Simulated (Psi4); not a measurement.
# MP3/def2-SVP run of C4F6 (hexafluoro-1,3-butadiene)

What is the vertical ionisation energy of C4F6 (hexafluoro-1,3-butadiene) at MP3/def2-SVP? 

The results are computed with Psi4 1.11.

**1. The molecule**

C4F6: 10 atoms, total charge 0, spin state singlet. SMILES: `FC(F)=C(F)C(F)=C(F)F`. The coordinates come from a PBE0-D4/def2-TZVP relaxation. This is one conformer, not always the lowest.

Bond lengths: F1–C2 1.305 Å, C2–F3 1.305 Å, C2–C4 1.331 Å, C4–F5 1.337 Å, C4–C6 1.449 Å, C6–F7 1.337 Å, C6–C8 1.331 Å, C8–F9 1.305 Å, C8–F10 1.305 Å. Some angles: F1–C2–F3 112.3°, F1–C2–C4 123.7°, F3–C2–C4 124.0°, C2–C4–F5 118.1°, C2–C4–C6 125.1°, F5–C4–C6 116.8°, C4–C6–F7 116.8°, C4–C6–C8 125.1°, F7–C6–C8 118.1°, C6–C8–F9 124.0°.

**2. The energy at MP3/def2-SVP**

input.json

```json
{
 "schema_name": "qcschema_input",
 "schema_version": 1,
 "molecule": {
  "schema_name": "qcschema_molecule",
  "schema_version": 2,
  "symbols": ["F", "C", "F", "C", "F", "C", "F", "C", "F", "F"],
  "geometry": [-3.88113841, 3.1422366, 2.60239854, -1.82965173, 1.80869467, 2.29951323, -0.41840426, 1.78754863, 4.32259733, -1.26167565, 0.58747806, 0.17636814, -2.81952807, 0.84393279, -1.79695947, 0.88794451, -1.0750274, -0.15431504, 1.62784788, -2.39874275, 1.86733287, 2.12117978, -1.42833059, -2.31670974, 1.64430739, -0.18816003, -4.39506833, 3.92915635, -3.07957328, -2.60513864],
  "molecular_charge": 0,
  "molecular_multiplicity": 1,
  "fix_symmetry": "c1",
  "fix_com": true,
  "fix_orientation": true
 },
 "driver": "energy",
 "model": {
  "method": "mp3",
  "basis": "def2-SVP"
 },
 "keywords": {
  "puream": true,
  "e_convergence": 1e-09,
  "d_convergence": 1e-08,
  "scf_type": "pk",
  "num_frozen_docc": 10,
  "mp_type": "conv"
 }
}
```

Command:

```console
$ psi4 --qcschema input.json -n 1 --memory 2200MB
```

stdout, shortened:

```text
[...]
  Running in c1 symmetry.
[...]
  Nuclear repulsion =  564.449321351638559
[...]
  Multiplicity = 1
[...]
  Nalpha       = 39
  Nbeta        = 39
[...]
    Number of basis functions: 140
[...]
   @RHF iter   1:  -747.26246281181250   -4.95230e-01   3.95911e-03 DIIS/ADIIS
[...]
   @RHF iter  12:  -747.39369545407033   -1.94404e-11   9.33241e-09 DIIS
[...]
    Orbital Energies [Eh]
    ---------------------
    Doubly Occupied:
       1A    -26.372646     2A    -26.372612     3A    -26.369418
       4A    -26.369416     5A    -26.339130     6A    -26.339126
       7A    -11.465257     8A    -11.465243     9A    -11.377088
      10A    -11.376301    11A     -1.720108    12A     -1.719186
      13A     -1.654637    14A     -1.652375    15A     -1.644613
      16A     -1.637444    17A     -1.142343    18A     -1.075636
      19A     -0.941897    20A     -0.904660    21A     -0.863788
      22A     -0.848258    23A     -0.832082    24A     -0.815263
      25A     -0.805575    26A     -0.800449    27A     -0.764937
      28A     -0.737193    29A     -0.728047    30A     -0.722638
      31A     -0.722551    32A     -0.720421    33A     -0.715820
      34A     -0.698365    35A     -0.693607    36A     -0.688818
[...]
  @RHF Final Energy:  -747.39369545407033
   => Energetics <=
    Nuclear Repulsion Energy =            564.4493213516385595
    One-Electron Energy =               -2160.5737154861744784
    Two-Electron Energy =                 848.7306986804657072
    Total Energy =                       -747.3936954540703255
[...]
 Multipole Moments:
 ------------------------------------------------------------------------------------
     Multipole            Electronic (a.u.)      Nuclear  (a.u.)        Total (a.u.)
 ------------------------------------------------------------------------------------
 L = 1.  Multiply by 2.5417464519 to convert [e a0] to [Debye]
 Dipole X            :         -0.1700975            0.2469494            0.0768519
 Dipole Y            :         -0.2217869            0.3220661            0.1002792
 Dipole Z            :          0.0098679           -0.0143998           -0.0045318
 Magnitude           :                                                    0.1264226
[...]
	SCS-MP2 Total Energy (a.u.)        :  -748.92315033697241
	SOS-MP2 Total Energy (a.u.)        :  -748.89146064469298
[...]
	SOS-PI-MP2 Total Energy (a.u.)     :  -749.00667335166395
[...]
	MP2 Total Energy (a.u.)            :  -748.98652972153138
[...]
	SCS-MP3 Total Energy (a.u.)        :  -748.92549265440084
[...]
	MP3 Total Energy (a.u.)            :  -748.99589899124510
[...]
```

The result, in JSON:

```text
{
 "driver": "energy",
 "model": {
  "method": "mp3",
  "basis": "def2-SVP"
 },
 "success": true,
 "return_result": -748.9958989912451,
 "properties": {
  "calcinfo_nbasis": 140,
  "calcinfo_nmo": 140,
  "calcinfo_nalpha": 39,
  "calcinfo_nbeta": 39,
  "calcinfo_natom": 10,
  "nuclear_repulsion_energy": 564.4493213516386,
  "return_energy": -748.9958989912451,
  "scf_one_electron_energy": -2160.5737154861745,
  "scf_two_electron_energy": 848.7306986804657,
  "scf_dipole_moment": [0.07685186064740002, 0.10027920325609041, -0.004531826763971569],
  "scf_total_energy": -747.3936954540703,
  "scf_iterations": 12,
  "mp2_same_spin_correlation_energy": -0.44070719775136746,
  "mp2_opposite_spin_correlation_energy": -1.1521270697097254,
  "mp2_singles_energy": 0.0,
  "mp2_doubles_energy": -1.592834267461093,
  "mp2_correlation_energy": -1.5928342674610576,
  "mp2_total_energy": -748.9865297215314
 }
}
```

Run time: 37 s. Hardware: 1 thread of Intel Xeon 6975P-C (Granite Rapids), shared host; peak memory 1.7 GiB.

**3. The doublet cation at the same level**

input.dat

```
memory 2200 MB

molecule {
  1 2
  F     -2.053810     1.662800     1.377130
  C     -0.968210     0.957120     1.216850
  F     -0.221410     0.945930     2.287420
  C     -0.667650     0.310880     0.093330
  F     -1.492030     0.446590    -0.950910
  C      0.469880    -0.568880    -0.081660
  F      0.861420    -1.269360     0.988150
  C      1.122480    -0.755840    -1.225950
  F      0.870130    -0.099570    -2.325770
  F      2.079220    -1.629640    -1.378580
  symmetry c1
}

set globals {
  basis           def2-SVP
  reference       uhf
  puream          true
  e_convergence   1e-09
  d_convergence   1e-08
  scf_type        pk
  num_frozen_docc 10
  maxiter         100
  mp_type         conv
}

e, wfn = energy('mp3', return_wfn=True)
print_variables()
```

Command:

```console
$ psi4 -i input.dat -o output.dat -n 1
```

output.dat, shortened:

```text
[...]
  Running in c1 symmetry.
[...]
  Nuclear repulsion =  564.449320957718328
[...]
  Multiplicity = 2
[...]
  Nalpha       = 39
  Nbeta        = 38
[...]
    Number of basis functions: 140
[...]
   @UHF iter   1:  -746.86542856241238   -9.81953e-02   4.68576e-03 ADIIS/DIIS
[...]
   @UHF iter  17:  -747.05734596878722   -3.06954e-12   4.24656e-09 DIIS
[...]
   @S^2 Observed:                8.217001913E-01
[...]
  @UHF Final Energy:  -747.05734596878722
   => Energetics <=
    Nuclear Repulsion Energy =            564.4493209577183279
    One-Electron Energy =               -2142.2916852256398670
    Two-Electron Energy =                 830.7850182991343218
    Total Energy =                       -747.0573459687872173
  UHF NO Occupations:
  HONO-2 :   37  A 1.9995004
  HONO-1 :   38  A 1.9655053
[...]
 Multipole Moments:
 ------------------------------------------------------------------------------------
     Multipole            Electronic (a.u.)      Nuclear  (a.u.)        Total (a.u.)
 ------------------------------------------------------------------------------------
 L = 1.  Multiply by 2.5417464519 to convert [e a0] to [Debye]
 Dipole X            :          0.1281380           -0.0304044            0.0977337
 Dipole Y            :          0.1672192           -0.0396456            0.1275737
 Dipole Z            :         -0.0075489            0.0017932           -0.0057557
 Magnitude           :                                                    0.1608106
[...]
	SCS-MP2 Total Energy (a.u.)        :  -748.57066980726040
	SOS-MP2 Total Energy (a.u.)        :  -748.53676636139971
[...]
	SOS-PI-MP2 Total Energy (a.u.)     :  -748.65056793006215
[...]
	MP2 Total Energy (a.u.)            :  -748.63847669898200
[...]
	SCS-MP3 Total Energy (a.u.)        :  -748.57088528244515
[...]
	MP3 Total Energy (a.u.)            :  -748.63933859972110
[...]
```

Run time: 88 s. Hardware: 1 thread of Intel Xeon 6975P-C (Granite Rapids), shared host; peak memory 1.8 GiB.

**4. Results**

At MP3/def2-SVP, 10 core orbitals frozen:

| quantity | value |
| --- | --- |
| singlet C4F6: total energy | -748.99590 Eh |
| singlet C4F6: HOMO energy (Hartree–Fock orbitals) | -10.12 eV |
| singlet C4F6: LUMO energy (Hartree–Fock orbitals) | 2.74 eV |
| singlet C4F6: HOMO–LUMO gap (Hartree–Fock orbitals) | 12.86 eV |
| singlet C4F6: correlation energy (10 core orbitals frozen) | -1602.2 mEh |
| doublet cation: total energy | -748.63934 Eh |
| doublet cation: HOMO energy (Hartree–Fock orbitals) (highest over α and β) | -17.74 eV |
| doublet cation: LUMO energy (Hartree–Fock orbitals) (lowest over α and β) | -8.20 eV |
| doublet cation: correlation energy (10 core orbitals frozen) | -1582.0 mEh |
| doublet cation: ⟨S²⟩ of the reference determinant | 0.822 |
| vertical ionisation energy (to the doublet cation) | 9.703 eV |

What this shows: Removing an electron at fixed nuclei costs 9.70 eV (936 kJ/mol).
